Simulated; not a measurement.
# H₇NOSi (built from SMILES N[SiH3].O): a barrier at many levels of theory

How high is the barrier of this step (Si1–O7 formed, H2–H6 formed, Si1–H2 broken, H6–O7 broken), and how far do cheaper methods land from CCSD(T)?

Program: an electronic-structure code, Gaussian basis. Level of theory: single points in def2-TZVPP on PBE0-D4/def2-TZVP structures. These are calculated values, not measurements.

Levels: SPW92, PBE-D4, BLYP-D4, r2SCAN-D4, B97M-V, PBE0-D4, B3LYP-D4, r2SCAN0-D4, BHLYP-D4, CAM-B3LYP-D4, wB97X-V, wB97M-V, B2PLYP, PBE-QIDH, RPA on PBE, Hartree-Fock, MP2, CCSD, CCSD(T). The reference is CCSD(T) at the basis limit, from triple and quadruple zeta. Zero-point energies come from PBE0-D4 vibrations.

Cores are frozen in the correlated methods. B3LYP uses VWN-RPA correlation. B2PLYP carries no dispersion term here.

80 further runs of the same task are left out: 80 set aside as unsound or not needed.

## Step 1: Start, saddle and end, as given

Charge 0, multiplicity 1. The folders r, ts and p hold the start, the saddle and the end; their coordinates stand in the first inputs.

| pair | r (Å) | ts (Å) | p (Å) |
| --- | --- | --- | --- |
| Si1–O7 | 3.071 | 1.875 | 1.651 |
| H2–H6 | 2.735 | 1.176 | 0.748 |
| Si1–H2 | 1.486 | 1.750 | 3.916 |
| H6–O7 | 0.960 | 1.111 | 2.690 |

## Step 2: SPW92/def2-TZVPP

r/in.yaml reads:

```yaml
crystal:
  periodic: [false, false, false]
  atoms:
    - {symbol: Si, position_ang: [-0.230697, -0.185112, 0.395502]}
    - {symbol: H, position_ang: [1.115079, -0.725614, 0.072057]}
    - {symbol: H, position_ang: [-1.226075, -0.792933, -0.529879]}
    - {symbol: H, position_ang: [-0.274706, 1.292128, 0.244130]}
    - {symbol: N, position_ang: [-0.491297, -0.507773, 2.072999]}
    - {symbol: H, position_ang: [1.473300, 0.266361, -2.450870]}
    - {symbol: O, position_ang: [0.579761, 0.617667, -2.455626]}
    - {symbol: H, position_ang: [-1.278709, -0.082832, 2.536911]}
    - {symbol: H, position_ang: [-0.346665, -1.442703, 2.420548]}
    - {symbol: H, position_ang: [0.680108, 1.560714, -2.305773]}
basis:
  gaussian: {orbitals: def2-TZVPP}
hamiltonian: {xc: lda}
```

ts/in.yaml reads:

```yaml
crystal:
  periodic: [false, false, false]
  atoms:
    - {symbol: Si, position_ang: [-0.536853, -0.102319, -0.176271]}
    - {symbol: H, position_ang: [0.780702, -1.207501, -0.501938]}
    - {symbol: H, position_ang: [-1.468645, -1.053461, -0.835009]}
    - {symbol: H, position_ang: [-1.355558, 1.161516, -0.105983]}
    - {symbol: N, position_ang: [-0.053329, -0.148758, 1.460558]}
    - {symbol: H, position_ang: [1.081356, -0.280882, -1.161257]}
    - {symbol: O, position_ang: [0.576824, 0.655691, -1.480232]}
    - {symbol: H, position_ang: [-0.538662, 0.395984, 2.154330]}
    - {symbol: H, position_ang: [0.503830, -0.891710, 1.846233]}
    - {symbol: H, position_ang: [1.010435, 1.471339, -1.200430]}
basis:
  gaussian: {orbitals: def2-TZVPP}
hamiltonian: {xc: lda}
```

p/in.yaml reads:

```yaml
crystal:
  periodic: [false, false, false]
  atoms:
    - {symbol: Si, position_ang: [-0.901289, 0.429855, -0.149359]}
    - {symbol: H, position_ang: [1.992045, -2.102599, -0.893743]}
    - {symbol: H, position_ang: [-1.572682, -0.724362, -0.785416]}
    - {symbol: H, position_ang: [-1.818579, 1.579690, 0.069730]}
    - {symbol: N, position_ang: [-0.345353, 0.014619, 1.407496]}
    - {symbol: H, position_ang: [1.700385, -1.449200, -1.110872]}
    - {symbol: O, position_ang: [0.260803, 0.818741, -1.256208]}
    - {symbol: H, position_ang: [-0.355736, 0.665222, 2.173085]}
    - {symbol: H, position_ang: [0.214873, -0.798230, 1.599424]}
    - {symbol: H, position_ang: [0.825633, 1.566165, -1.054134]}
basis:
  gaussian: {orbitals: def2-TZVPP}
hamiltonian: {xc: lda}
```

One command serves all of them, each in its own folder.

Run with:

```sh
dft run in.yaml --threads 2 --pin off --events-out ev --progress --plain --max-ram 4352MiB
```

After this run come: PBE-D4/def2-TZVPP; BLYP-D4/def2-TZVPP; r2SCAN-D4/def2-TZVPP; B97M-V/def2-TZVPP; PBE0-D4/def2-TZVPP; B3LYP-D4/def2-TZVPP; r2SCAN0-D4/def2-TZVPP; BHLYP-D4/def2-TZVPP; CAM-B3LYP-D4/def2-TZVPP; wB97X-V/def2-TZVPP; wB97M-V/def2-TZVPP; B2PLYP/def2-TZVPP; PBE-QIDH/def2-TZVPP; RPA on PBE/def2-TZVPP; CCSD(T)/def2-TZVPP; MP2/def2-QZVPP; Vibrations of the start structure; Vibrations of the end structure.

What does the calculation give? Wanted: barrier, CCSD(T)/CBS; reverse barrier, CCSD(T)/CBS; step energy, CCSD(T)/CBS; barrier with zero-point energy; step energy with zero-point energy; imaginary mode at the saddle; largest T1 diagnostic.

As calculated:

| quantity | value |
| --- | --- |
| barrier, CCSD(T)/CBS | 141.9 kJ/mol |
| reverse barrier, CCSD(T)/CBS | 226.7 kJ/mol |
| step energy, CCSD(T)/CBS | -84.8 kJ/mol |
| barrier with zero-point energy | 139.9 kJ/mol |
| step energy with zero-point energy | -96.4 kJ/mol |
| imaginary mode at the saddle | 1087i cm⁻¹ |
| largest T1 diagnostic | 0.011 |

What this shows: B2PLYP is the best functional here (-1.1 kJ/mol from CCSD(T)/CBS); SPW92 is the worst (-68.7 kJ/mol). Mean unsigned error by rung: LDA 68.7, GGA 22.9, meta-GGA 20.1, hybrid 12.0, range-separated hybrid 6.8, double hybrid 4.8 kJ/mol. PBE-D4 gives a barrier 31.8 kJ/mol too low, outside chemical accuracy (1 kcal/mol, 4.2 kJ/mol). Every functional without exact exchange puts the barrier too low, the usual mark of self-interaction error, which favours the spread-out density of a saddle. The barrier rises with the share of exact exchange, from BLYP-D4 through B3LYP-D4 to BHLYP-D4 (-13.9, -5.5, +9.9 kJ/mol). Hartree-Fock, with no correlation, is off by +57.2 kJ/mol. Zero-point motion lowers the barrier by 2.0 kJ/mol.

Time and hardware: 136 of the runs behind this (inputs of 2 to 10 atoms) took 0.1 to 92 s of wall time each (median 2.6 s), on 2 threads of Arm Neoverse V2. For example: CCSD(T)/def2-QZVPP (2 runs, 2 to 3 atoms), 0.2 to 2.1 s each; BHLYP-D4/def2-TZVPP (7 runs, 2 to 10 atoms), 0.1 to 2.6 s each; CAM-B3LYP-D4/def2-TZVPP (7 runs, 2 to 10 atoms), 0.15 to 3.1 s each; wB97X-V/def2-TZVPP (7 runs, 2 to 10 atoms), 0.2 to 7.5 s each; MP2/def2-QZVPP (5 runs, 7 to 10 atoms), 8.5 to 25 s each; PBE0-D4/def2-TZVP (2 runs, 10 atoms), 76 to 79 s each. This isn't a like-for-like benchmark. The hosts were shared with other jobs. The program was a development build.
